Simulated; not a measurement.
# Nb2Te3: a trial structure relaxed

Where does this trial cell of Nb2Te3 go when cell and atoms are let free?

Program: an electronic-structure code. Level of theory: DFT PBE, scalar-relativistic, plane waves, PAW. These are calculated values, not measurements.

### 1 The system as given

The structure is tetragonal, space group P4mm (No. 99). Conventional cell: a = 5.435 Å, b = 5.435 Å, c = 5.376 Å, α = 90.00°, β = 90.00°, γ = 90.00°. Around Nb (site symmetry 2mm) lie 4 Te at 2.24 to 3.17 Å. Te (site symmetry 4mm) has 4 Te at 2.78 Å and 4 Nb at 3.17 Å as nearest neighbours. Te (site symmetry 2mm) has 1 Nb at 2.24 Å as nearest neighbours.

As a file:

```xyz
5
Lattice="5.4351 0.0000 0.0000 0.0000 5.4351 0.0000 0.0000 0.0000 5.3759" Properties=species:S:1:pos:R:3 pbc="T T T"
Nb    0.0000    2.7176    3.0242
Nb    2.7176    0.0000    3.0242
Te    0.0000    0.0000    4.6515
Te    0.0000    2.7176    5.2597
Te    2.7176    0.0000    5.2597
```

A structure generator made this guess: random cell by space group and Wyckoff sites (P4mm, No. 99). Its size is a rough estimate.

### 2 A first look at the guess

Input file input.yaml:

```yaml
crystal:
  lattice:
    - [5.43512348, 0.0, 0.0]
    - [0.0, 5.43512348, 0.0]
    - [0.0, 0.0, 5.37593082]
  atoms:
    - { symbol: Nb, position: [0.0, 0.5, 0.56255191] }
    - { symbol: Nb, position: [0.5, 0.0, 0.56255191] }
    - { symbol: Te, position: [0.0, 0.0, 0.86523911] }
    - { symbol: Te, position: [0.0, 0.5, 0.97837376] }
    - { symbol: Te, position: [0.5, 0.0, 0.97837376] }
basis:
  ecutwfc: 420
kpoints:
  mp_grid: { grid: [4, 4, 4] }
hamiltonian:
  xc: pbe
scf:
  occupations: { method: gaussian, width: 0.1 }
  lower_state_search: "off"
output:
  forces: true
  stress: true
  eigenvalues: true
```

Run with:

```
$ dft run input.yaml --threads 1 --pin off --max-ram 2560MiB --backend cpu --events-out ev --progress --plain --runs-dir out
```

The program printed (excerpt; [...] marks lines left out):

```text
[...]
SCF converged after 8 iterations
Free energy (F): -30035.472619 eV
[...]
E sigma→0 (E₀):  -30035.463270 eV
Entropy (-TS):   -0.018698 eV (-3.740 meV/atom)
Fermi energy:    9.577660 eV
[...]
--- Forces (eV/Å), atoms counted from 1 ---
  atom   1  Nb    -0.00000000     0.00000000    -8.20347915
  atom   2  Nb     0.00000000     0.00000000    -8.20347915
  atom   3  Te    -0.00000000     0.00000000    -3.37349106
  atom   4  Te     0.00000000     0.00000000     9.89024185
  atom   5  Te     0.00000000     0.00000000     9.89024185
[...]
--- Stress (GPa, compression-positive) ---
        4.975791       0.000000      -0.000000
        0.000000       4.975791       0.000000
       -0.000000       0.000000      29.975688
  P = ⅓ Tr σ = 13.3091 GPa (133.091 kbar)
--- Band table (eV; the first three rows and the last of 18) ---
[...]
```

Wall time 9.8 s (1 thread of Intel Xeon Platinum 8259CL at 2.50GHz (Skylake/Cascade Lake), shared host); peak memory 0.46 GiB.

Read-out: pressure 13.3 GPa, largest force 9.89 eV/Å, gap on this mesh none (metal). A guess like this is first relaxed loosely on the coarse mesh.

### 3 Rough relaxation on the coarse mesh

Changes to input.yaml since step 2:

```diff
@@ -24 +24,6 @@
   eigenvalues: true
+relax:
+  adjacent_minimum: "off"
+  f_tol: 0.04
+  max_steps: 70
+  cell: { stress_tol: 0.4 }
```

Run with:

```
$ dft run input.yaml --threads 1 --pin off --max-ram 2560MiB --backend cpu --events-out ev --progress --plain --runs-dir out
```

The program printed:

```text
Warning: RAYON_NUM_THREADS=1 ignored (pool sized by the plan → 1); use --threads N
Engine: dft, x86_64-unknown-linux-gnu
Pseudopotentials: kind: paw
Pseudopotential: Nb, paw, valence charge 13, recommended cutoff 420 eV (normal), Nb.paw
Pseudopotential: Te, paw, valence charge 16, recommended cutoff 420 eV (normal), Te.paw
Functional definition: PBE
  parameter kappa = 0.804
  parameter beta = 0.06672455060314922
  exchange = pbe_x(kappa = kappa, mu = beta*pi^2/3)
  correlation = pbe_c(beta = beta)
Crystal: 5 atoms, lattice volume = 158.808 Å³
Basis set: ecut = 420 eV, 3101 PW (Γ), exchange–correlation on 80×80×72 points (8 copies of the dense FFT grid, shifted against one another)
Bands: 45, of which v1, the nominal top of the filled ones, is band 37 counted from 1 (36 counted from 0)
Symmetry: 8 space group operations
Space group: P4mm (ITA 99), of the structure as read, at distance tolerance 5.4e-5 Å
k-points: 18 of 64 (time reversal used)
Non-local potential: Nb, projectors of the file, l = 0: 3, l = 1: 2, l = 2: 2, l = 3: 1
Non-local potential: Te, projectors of the file, l = 0: 2, l = 1: 2, l = 2: 2, l = 3: 2
PAW form: soft (Blöchl's): semilocal exchange-correlation on the pseudo side does not see the compensation charge
PAW one-centre angular grid: Nb, 590 points (default); XC on 64 Gauss nodes
PAW one-centre angular grid: Te, 590 points (default); XC on 64 Gauss nodes
Initial density: superposition of atomic densities (neutral atoms: chi_scale 0, normalization atom), corrected by the library's trained network
Initial wavefunctions: pseudopotential atomic-orbital guess
Functional: x = pbe(κ = 0.804, μ = 0.2195149727645171), c = pbe(β = 0.06672455060314922)
SCF iter   1: F=—  HF=-30035.496230 eV  |F-HF|=—  |Δ(HF+E_count)|=         —  Δρ=7.36e-3  dr2=1.82e-1  ethr=1.77e-3  ⟨swp⟩=6.9  Hψ=3313  notcnv=0
preconditioner: auto → LDOS  [metal: Δε(μ)=0.129 eV  Ē_g=6.228 eV  σ=0.100 eV  W_gap=0.49  n_scr=32 (ndim 8)  ℏωp=15.6 eV  f_vac=0.045  D(μ)=3.42/eV (n_scr^D=18)  β→1.0]
SCF iter   2: F=—  HF=-30035.486872 eV  |F-HF|=—  |Δ(HF+E_count)|=   9.36e-3  Δρ=4.76e-3  dr2=7.99e-2  ethr=2.46e-4  ⟨swp⟩=2.8  Hψ=1290  notcnv=0  defer=31
SCF iter   3: F=—  HF=-30035.472687 eV  |F-HF|=—  |Δ(HF+E_count)|=   1.42e-2  Δρ=9.44e-4  dr2=2.75e-3  ethr=1.08e-4  ⟨swp⟩=2.0  Hψ=1071  notcnv=0  defer=31
SCF iter   4: F=—  HF=-30035.472636 eV  |F-HF|=—  |Δ(HF+E_count)|=   5.14e-5  Δρ=3.18e-4  dr2=3.60e-4  ethr=3.71e-6  ⟨swp⟩=2.0  Hψ=1044  notcnv=0  defer=31
SCF iter   5: F=—  HF=-30035.472616 eV  |F-HF|=—  |Δ(HF+E_count)|=   1.92e-5  Δρ=1.44e-4  dr2=5.01e-5  ethr=4.87e-7  ⟨swp⟩=2.0  Hψ=1320  notcnv=0  defer=31
SCF iter   6: F=—  HF=-30035.472617 eV  |F-HF|=—  |Δ(HF+E_count)|=   5.38e-7  Δρ=3.38e-5  dr2=2.25e-6  ethr=6.77e-8  ⟨swp⟩=2.0  Hψ=1350  notcnv=0  defer=22
SCF iter   7: F=—  HF=-30035.472618 eV  |F-HF|=—  |Δ(HF+E_count)|=   1.49e-6  Δρ=1.16e-5  dr2=3.08e-7  ethr=3.04e-9  ⟨swp⟩=2.8  Hψ=1352  notcnv=0  defer=22
SCF iter   8: F=-30035.472619 eV  HF=-30035.472619 eV  |F-HF|=3.31e-9  |Δ(HF+E_count)|=   1.24e-7  Δρ=3.22e-6  dr2=3.40e-8  ethr=1.35e-10  ⟨swp⟩=11.0  Hψ=3526  notcnv=0
SCF 1 converged in 8 iterations: F = -30035.472619 eV  dr2 = 3.40e-8
relax step   1: F+E_penalty+E_count = -30035.47261852 eV  Δ(F+E_penalty+E_count) = +0.000e0 eV  max|allowed force component| = 9.890e0 eV/Å  Δτ_max = 0.0000 Å  P = +13.309 GPa  Ω = 158.808 Å³  (8 SCF iters, dr2 threshold 1.00e-7 eV, accepted)
Crystal: 5 atoms, lattice volume = 162.119 Å³
Basis set: ecut = 420 eV, 3167 PW (Γ), exchange–correlation on 80×80×72 points (8 copies of the dense FFT grid, shifted against one another)
Initial density: handed on by an earlier stage of this run
Initial wavefunctions: those handed on with the density
iter 1 solved again at ethr=2.48e-3 eV; its pass at ethr=3.10e-3 eV (dr2=1.84e0 eV) is discarded
SCF iter   1: F=—  HF=-30039.330404 eV  |F-HF|=—  |Δ(HF+E_count)|=         —  Δρ=2.08e-2  dr2=1.84e0  ethr=2.48e-3  ⟨swp⟩=1.0  Hψ=4119  notcnv=0
preconditioner: auto → LDOS  [metal: Δε(μ)=0.021 eV  Ē_g=5.996 eV  σ=0.100 eV  W_gap=0.12  n_scr=32 (ndim 8)  ℏωp=15.4 eV  f_vac=0.038  D(μ)=7.54/eV (n_scr^D=80)  β→1.0]
SCF iter   2: F=—  HF=-30039.187867 eV  |F-HF|=—  |Δ(HF+E_count)|=   1.43e-1  Δρ=1.60e-2  dr2=7.49e-1  ethr=2.48e-3  ⟨swp⟩=3.3  Hψ=1429  notcnv=0
SCF iter   3: F=—  HF=-30039.051387 eV  |F-HF|=—  |Δ(HF+E_count)|=   1.36e-1  Δρ=3.55e-3  dr2=4.58e-2  ethr=1.01e-3  ⟨swp⟩=4.0  Hψ=1799  notcnv=0  defer=25
SCF iter   4: F=—  HF=-30039.044908 eV  |F-HF|=—  |Δ(HF+E_count)|=   6.48e-3  Δρ=9.11e-4  dr2=2.46e-3  ethr=6.20e-5  ⟨swp⟩=2.8  Hψ=1358  notcnv=0  defer=25
SCF iter   5: F=—  HF=-30039.044812 eV  |F-HF|=—  |Δ(HF+E_count)|=   9.56e-5  Δρ=3.03e-4  dr2=1.99e-4  ethr=3.32e-6  ⟨swp⟩=2.1  Hψ=1312  notcnv=0  defer=25
SCF iter   6: F=—  HF=-30039.044804 eV  |F-HF|=—  |Δ(HF+E_count)|=   8.34e-6  Δρ=9.09e-5  dr2=1.62e-5  ethr=2.69e-7  ⟨swp⟩=2.1  Hψ=1351  notcnv=0  defer=25
SCF iter   7: F=—  HF=-30039.044811 eV  |F-HF|=—  |Δ(HF+E_count)|=   6.69e-6  Δρ=2.45e-5  dr2=9.99e-7  ethr=2.19e-8  ⟨swp⟩=2.8  Hψ=1347  notcnv=0  defer=25
SCF iter   8: F=-30039.044811 eV  HF=-30039.044811 eV  |F-HF|=6.15e-8  |Δ(HF+E_count)|=   5.78e-7  Δρ=7.28e-6  dr2=9.13e-8  ethr=6.76e-10  ⟨swp⟩=11.2  Hψ=3712  notcnv=0
SCF 2 converged in 8 iterations: F = -30039.044811 eV  dr2 = 9.13e-8
relax step   2: F+E_penalty+E_count = -30039.04481129 eV  Δ(F+E_penalty+E_count) = -3.572e0 eV  max|allowed force component| = 3.381e0 eV/Å  Δτ_max = 0.1922 Å  P = -0.808 GPa  Ω = 162.119 Å³  energy of the carried Pulay correction = -5.654e-4 eV  (8 SCF iters, dr2 threshold 5.00e-7 eV, accepted)
Crystal: 5 atoms, lattice volume = 160.226 Å³
Basis set: ecut = 420 eV, 3117 PW (Γ), exchange–correlation on 80×80×72 points (8 copies of the dense FFT grid, shifted against one another)
iter 1 solved again at ethr=2.92e-4 eV; its pass at ethr=3.10e-3 eV (dr2=2.16e-1 eV) is discarded
SCF iter   1: F=—  HF=-30040.099522 eV  |F-HF|=—  |Δ(HF+E_count)|=         —  Δρ=8.26e-3  dr2=2.23e-1  ethr=2.92e-4  ⟨swp⟩=1.0  Hψ=3866  notcnv=0
preconditioner: auto → LDOS  [metal: Δε(μ)=0.008 eV  Ē_g=5.869 eV  σ=0.100 eV  W_gap=0.05  n_scr=32 (ndim 8)  ℏωp=15.5 eV  f_vac=0.039  D(μ)=6.93/eV (n_scr^D=56)  β→1.0]
SCF iter   2: F=—  HF=-30040.075081 eV  |F-HF|=—  |Δ(HF+E_count)|=   2.44e-2  Δρ=4.47e-3  dr2=4.71e-2  ethr=2.92e-4  ⟨swp⟩=2.8  Hψ=1608  notcnv=0
SCF iter   3: F=—  HF=-30040.063562 eV  |F-HF|=—  |Δ(HF+E_count)|=   1.15e-2  Δρ=1.85e-3  dr2=9.18e-3  ethr=6.37e-5  ⟨swp⟩=2.0  Hψ=1580  notcnv=0  defer=3
SCF iter   4: F=—  HF=-30040.061882 eV  |F-HF|=—  |Δ(HF+E_count)|=   1.68e-3  Δρ=4.68e-4  dr2=6.95e-4  ethr=1.24e-5  ⟨swp⟩=2.0  Hψ=1388  notcnv=0  defer=3
SCF iter   5: F=—  HF=-30040.061801 eV  |F-HF|=—  |Δ(HF+E_count)|=   8.12e-5  Δρ=1.16e-4  dr2=3.36e-5  ethr=9.40e-7  ⟨swp⟩=2.5  Hψ=1257  notcnv=0  defer=3
SCF iter   6: F=—  HF=-30040.061736 eV  |F-HF|=—  |Δ(HF+E_count)|=   6.44e-5  Δρ=2.72e-5  dr2=1.17e-6  ethr=4.55e-8  ⟨swp⟩=2.1  Hψ=1143  notcnv=0  defer=3
SCF iter   7: F=-30040.061737 eV  HF=-30040.061737 eV  |F-HF|=2.32e-8  |Δ(HF+E_count)|=   6.72e-7  Δρ=9.88e-6  dr2=1.84e-7  ethr=6.76e-10  ⟨swp⟩=8.0  Hψ=3480  notcnv=0
SCF 3 converged in 7 iterations: F = -30040.061737 eV  dr2 = 1.84e-7
relax step   3: F+E_penalty+E_count = -30040.06173688 eV  Δ(F+E_penalty+E_count) = -1.017e0 eV  max|allowed force component| = 3.063e0 eV/Å  Δτ_max = 0.1934 Å  P = -1.727 GPa  Ω = 160.226 Å³  energy of the carried Pulay correction = -2.436e-4 eV  (7 SCF iters, dr2 threshold 5.00e-7 eV, accepted)
[... from here on, the SCF cycles and remarks between the steps are left out ...]
relax step   4: F+E_penalty+E_count = -30040.90643929 eV  Δ(F+E_penalty+E_count) = -8.447e-1 eV  max|allowed force component| = 2.292e0 eV/Å  Δτ_max = 0.1954 Å  P = -1.566 GPa  Ω = 157.039 Å³  energy of the carried Pulay correction = +3.069e-4 eV  (7 SCF iters, dr2 threshold 5.00e-7 eV, accepted)
relax step   5: F+E_penalty+E_count = -30041.43336680 eV  Δ(F+E_penalty+E_count) = -5.269e-1 eV  max|allowed force component| = 1.114e0 eV/Å  Δτ_max = 0.1964 Å  P = -0.162 GPa  Ω = 153.151 Å³  energy of the carried Pulay correction = +9.936e-4 eV  (7 SCF iters, dr2 threshold 5.00e-7 eV, accepted)
relax step   6: F+E_penalty+E_count = -30041.61625917 eV  Δ(F+E_penalty+E_count) = -1.829e-1 eV  max|allowed force component| = 4.236e-1 eV/Å  Δτ_max = 0.1629 Å  P = -1.277 GPa  Ω = 153.973 Å³  energy of the carried Pulay correction = +8.471e-4 eV  (7 SCF iters, dr2 threshold 5.00e-7 eV, accepted)
relax step   7: F+E_penalty+E_count = -30041.66765934 eV  Δ(F+E_penalty+E_count) = -5.140e-2 eV  max|allowed force component| = 1.332e-1 eV/Å  Δτ_max = 0.1283 Å  P = +0.670 GPa  Ω = 151.615 Å³  energy of the carried Pulay correction = +1.270e-3 eV  (6 SCF iters, dr2 threshold 5.00e-7 eV, accepted)
relax step   8: F+E_penalty+E_count = -30041.68033466 eV  Δ(F+E_penalty+E_count) = -1.268e-2 eV  max|allowed force component| = 6.011e-2 eV/Å  Δτ_max = 0.0829 Å  P = +0.200 GPa  Ω = 153.250 Å³  energy of the carried Pulay correction = +9.760e-4 eV  (6 SCF iters, dr2 threshold 5.00e-7 eV, accepted)
relax step   9: F+E_penalty+E_count = -30041.69488267 eV  Δ(F+E_penalty+E_count) = -1.455e-2 eV  max|allowed force component| = 1.719e-1 eV/Å  Δτ_max = 0.1023 Å  P = -0.078 GPa  Ω = 154.971 Å³  energy of the carried Pulay correction = +6.701e-4 eV  (6 SCF iters, dr2 threshold 2.26e-7 eV, accepted)
relax step  10: F+E_penalty+E_count = -30041.73353468 eV  Δ(F+E_penalty+E_count) = -3.865e-2 eV  max|allowed force component| = 1.118e-1 eV/Å  Δτ_max = 0.1949 Å  P = -0.218 GPa  Ω = 156.609 Å³  energy of the carried Pulay correction = +3.821e-4 eV  (6 SCF iters, dr2 threshold 5.00e-7 eV, accepted)
relax step  11: F+E_penalty+E_count = -30041.73535060 eV  Δ(F+E_penalty+E_count) = -1.816e-3 eV  max|allowed force component| = 1.298e-1 eV/Å  Δτ_max = 0.1951 Å  P = -0.374 GPa  Ω = 156.022 Å³  energy of the carried Pulay correction = +4.849e-4 eV  (6 SCF iters, dr2 threshold 5.00e-7 eV, accepted)
relax step  12: F+E_penalty+E_count = -30041.74480896 eV  Δ(F+E_penalty+E_count) = -9.458e-3 eV  max|allowed force component| = 8.464e-3 eV/Å  Δτ_max = 0.0973 Å  P = -0.021 GPa  Ω = 155.494 Å³  energy of the carried Pulay correction = +5.778e-4 eV  (6 SCF iters, dr2 threshold 5.00e-7 eV, accepted)
Basis set: ecut = 420 eV, 2969 PW (Γ), exchange–correlation on 72×72×72 points (8 copies of the dense FFT grid, shifted against one another)
Initial wavefunctions: pseudopotential atomic-orbital guess (no wavefunctions were taken with the density)
iter 1 solved again at ethr=1.51e-7 eV; its pass at ethr=3.10e-3 eV (dr2=1.12e-4 eV) is discarded
SCF iter   1: F=—  HF=-30041.744374 eV  |F-HF|=—  |Δ(HF+E_count)|=         —  Δρ=2.46e-5  dr2=2.39e-7  ethr=1.51e-7  ⟨swp⟩=3.9  Hψ=5488  notcnv=0
preconditioner: auto → LDOS  [metal: Δε(μ)=0.041 eV  Ē_g=5.866 eV  σ=0.100 eV  W_gap=0.23  n_scr=32 (ndim 8)  ℏωp=15.8 eV  f_vac=0.033  D(μ)=4.45/eV (n_scr^D=26)  β→1.0]
SCF iter   2: F=—  HF=-30041.744357 eV  |F-HF|=—  |Δ(HF+E_count)|=   1.76e-5  Δρ=7.79e-6  dr2=9.21e-8  ethr=3.23e-10  ⟨swp⟩=2.8  Hψ=1576  notcnv=0
SCF iter   3: F=—  HF=-30041.744357 eV  |F-HF|=—  |Δ(HF+E_count)|=   2.91e-8  Δρ=2.46e-6  dr2=1.09e-8  ethr=1.25e-10  ⟨swp⟩=2.0  Hψ=1443  notcnv=0
SCF iter   4: F=-30041.744357 eV  HF=-30041.744357 eV  |F-HF|=7.28e-12  |Δ(HF+E_count)|=   1.63e-9  Δρ=6.07e-7  dr2=7.49e-10  ethr=4.32e-12  ⟨swp⟩=7.0  Hψ=3191  notcnv=0
SCF 13 converged in 4 iterations: F = -30041.744357 eV  dr2 = 7.49e-10
relax step  13: F+E_penalty+E_count = -30041.74435658 eV  Δ(F+E_penalty+E_count) = +4.524e-4 eV  max|allowed force component| = 8.477e-3 eV/Å  Δτ_max = 0.0000 Å  P = -0.027 GPa  Ω = 155.494 Å³  stress off target by 4.42e-2 GPa  SCF on the basis re-selected at this cell (its energy is not comparable with the rows above)  (4 SCF iters)
basis re-selected at this cell: Δ(F+E_penalty+E_count) = +4.524e-4 eV, ΔP = -0.006 GPa vs the last step (what re-selecting the basis moved, of the pressure what is left beyond the Pulay correction that the steps carried, after the strain that the cell walked since its last selection, with what the two solves' SCF thresholds leave and, on support functions, any second-order correction that the steps lacked; it is no measure of the basis error at this ecutwfc). The dense FFT grid was sized anew with the basis: this SCF ran on 36×36×36 points, the steps before it on 40×40×36, so part of this shift can come from that change (see relax.cell in the input reference). This SCF's stress stands 4.42e-2 GPa from its target on what of the cell is left free (relax.cell.stress_tol is 4.00e-1 GPa) and its largest allowed force component is 8.48e-3 eV/Å (relax.f_tol is 4.00e-2 eV/Å): within both
SCF converged after 4 iterations
Free energy (F): -30041.744357 eV
Harris-Foulkes:  -30041.744357 eV  (|F-HF|=7.28e-12)
Internal energy: -30041.722092 eV  (E = F + TS)
E sigma→0 (E₀):  -30041.733224 eV
Entropy (-TS):   -0.022265 eV (-4.453 meV/atom)
Fermi energy:    9.295482 eV
--- Per-component energies (eV) ---
  E_band       = -1134.508926
  E_kinetic    = 1324.512469
  E_local      = -6427.159499  (includes V_loc(G=0)·N_el)
  E_nonlocal   = -687.333469
  E_hartree    = 3372.228946
  E_xc         = -718.637819
  E_vxc        = -731.431076  (∫ρ·V_xc dr)
  E_paw        = -20136.001223  (= ΣΔE_a)
  E_vpaw       = -1357.553581  (= ΣTr[D̂ρ^β])
  E_aug_tail   = -0.000580  (compensation charges beyond the density's cutoff)
  E_ewald      = -6769.330916
  E_smearing   = -0.022265  (= −TS)
  E_closure    = -0.000000  (closes the sum)
  Σ components = -30041.744357   (vs F -30041.744357, Δ=0.00e0)
--- Forces (eV/Å), atoms counted from 1 ---
  atom   1  Nb    -0.00000000    -0.00000000    -0.00601111
  atom   2  Nb     0.00000000    -0.00000000    -0.00601111
  atom   3  Te     0.00000000     0.00000000     0.00847830
  atom   4  Te    -0.00000000     0.00000000     0.00177446
  atom   5  Te    -0.00000000     0.00000000     0.00177446
  max |Σ_I F_I| component: 5.00e-6 eV/Å
--- Stress (GPa, compression-positive) ---
       -0.018204      -0.000000      -0.000000
       -0.000000      -0.018204      -0.000000
       -0.000000      -0.000000      -0.044179
  P = ⅓ Tr σ = -0.0269 GPa (-0.269 kbar)
--- Band table (eV; the first three rows and the last of 18) ---
  k-point 0: bands = ["-46.0482", "-46.0430", "-27.9014", "-27.8894", "-27.8587", "-27.8587", "-27.8344", "-27.3738", "-27.3715", "-27.3683", "-27.3630", "-27.3295", "-27.3258", "-27.3067", "-27.3067", "-27.3033", "-27.3033", "-22.2141", "-22.2141", "-22.2136", "-22.2040", "-22.0024", "-22.0024", "-3.2159", "-1.7556", "-1.1851", "5.4571", "5.5223", "5.5223", "7.8769", "7.9219", "7.9331", "7.9331", "8.1097", "8.3831", "8.3831", "9.1391", "9.4528", "9.5431", "9.5431", "9.6746", "9.6746", "10.7265", "10.8757", "10.9796"]
  k-point 1: bands = ["-46.0480", "-46.0428", "-27.9014", "-27.8894", "-27.8587", "-27.8587", "-27.8344", "-27.3738", "-27.3715", "-27.3683", "-27.3630", "-27.3392", "-27.3356", "-27.3070", "-27.3070", "-27.3037", "-27.3037", "-22.2134", "-22.2134", "-22.1998", "-22.1898", "-22.0017", "-22.0017", "-3.0471", "-1.8042", "-0.9590", "5.0514", "5.6337", "5.6337", "6.3176", "6.9979", "6.9979", "7.8085", "7.9413", "8.1743", "8.3821", "8.3821", "9.4808", "9.8050", "9.8050", "10.9684", "10.9684", "10.9796", "11.8118", "11.9921"]
  k-point 2: bands = ["-46.0478", "-46.0426", "-27.9014", "-27.8894", "-27.8586", "-27.8586", "-27.8344", "-27.3738", "-27.3716", "-27.3683", "-27.3630", "-27.3489", "-27.3453", "-27.3073", "-27.3073", "-27.3040", "-27.3040", "-22.2126", "-22.2126", "-22.1859", "-22.1757", "-22.0010", "-22.0010", "-2.8439", "-1.8812", "-0.6937", "4.6449", "5.2559", "5.8403", "5.8403", "6.4308", "6.4308", "7.1701", "7.9611", "8.0407", "8.0407", "8.2182", "9.4851", "10.6019", "10.6019", "10.9796", "11.8503", "11.8503", "12.1056", "12.1961"]
  k-point 17: bands = ["-46.0447", "-46.0447", "-27.9267", "-27.8981", "-27.8592", "-27.8592", "-27.8353", "-27.3699", "-27.3699", "-27.3688", "-27.3688", "-27.3467", "-27.3467", "-27.3080", "-27.3061", "-27.3052", "-27.3031", "-22.2437", "-22.1794", "-22.1794", "-22.1253", "-22.0287", "-21.9776", "-2.0131", "-1.2565", "-1.2565", "3.7660", "3.7660", "3.9833", "5.3464", "5.3464", "5.5084", "8.1622", "8.5479", "9.1160", "9.1160", "9.2510", "9.9216", "10.6024", "11.2553", "11.2553", "11.3319", "11.9714", "12.1910", "14.5045"]
--- Relaxed structure (12 steps of the walk, 12 accepted, 1 SCFs on fresh bases) ---
  F+E_penalty+E_count = -30041.74435658 eV   max|allowed force component| = 8.477e-3 eV/Å   (the final SCF, on the basis selected at the relaxed cell)
  cell:  # Å, volume = 155.4940 Å³
    - [5.379673244319792, -7.731891034888444e-34, 1.1114593362652138e-33]
    - [-3.865945517444222e-34, 5.379673244319792, 0.0]
    - [1.0993546923068077e-33, 0.0, 5.37281405656565]
  atoms:
    - { symbol: Nb, position: [3.5014099188370945e-34, 0.5000000000000001, 0.5900164844240542] }
    - { symbol: Nb, position: [0.5000000000000001, -1.7329096058706516e-68, 0.5900164844240542] }
    - { symbol: Te, position: [1.0167598315864067e-33, -8.236092143148846e-84, 0.5878853736375911] }
    - { symbol: Te, position: [-6.42257353866374e-36, 0.5000000000000001, 1.0895860537571505] }
    - { symbol: Te, position: [0.5000000000000001, -3.2001718406589737e-68, 1.0895860537571505] }
```

It took 2.8 min on 1 thread of Intel Xeon Platinum 8259CL at 2.50GHz (Skylake/Cascade Lake), shared host; peak memory 0.49 GiB.

Step by step:

```csv
step,energy from step 1 (eV/cell),largest force component (eV/Å),pressure (GPa),volume (Å³)
1,0.0000,9.8902,13.31,158.81
2,-3.5722,3.3810,-0.81,162.12
3,-4.5891,3.0631,-1.73,160.23
4,-5.4338,2.2916,-1.57,157.04
5,-5.9607,1.1138,-0.16,153.15
6,-6.1436,0.4236,-1.28,153.97
7,-6.1950,0.1332,0.67,151.62
8,-6.2077,0.0601,0.20,153.25
9,-6.2223,0.1719,-0.08,154.97
10,-6.2609,0.1118,-0.22,156.61
11,-6.2627,0.1298,-0.37,156.02
12,-6.2722,0.0085,-0.02,155.49
13,-6.2717,0.0085,-0.03,155.49
```

Step 1 is the start. Step 13 repeats the geometry before it on a plane-wave basis chosen anew for that cell, so its energy need not be comparable with the rows above.

|  | before | after | change |
| --- | --- | --- | --- |
| a (Å) | 5.435 | 5.380 | -1.0 % |
| b (Å) | 5.435 | 5.380 | -1.0 % |
| c (Å) | 5.376 | 5.373 | -0.1 % |
| volume (Å³/atom) | 31.76 | 31.10 | -2.1 % |
| shortest distance (Å) | 2.235 | 2.684 | +20.1 % |
| space group (0.01 Å) | P4mm | P4mm | same |

The run keeps the 8 symmetry operations of the start, so it could not have lowered the symmetry.

[end of part 1 of 2]
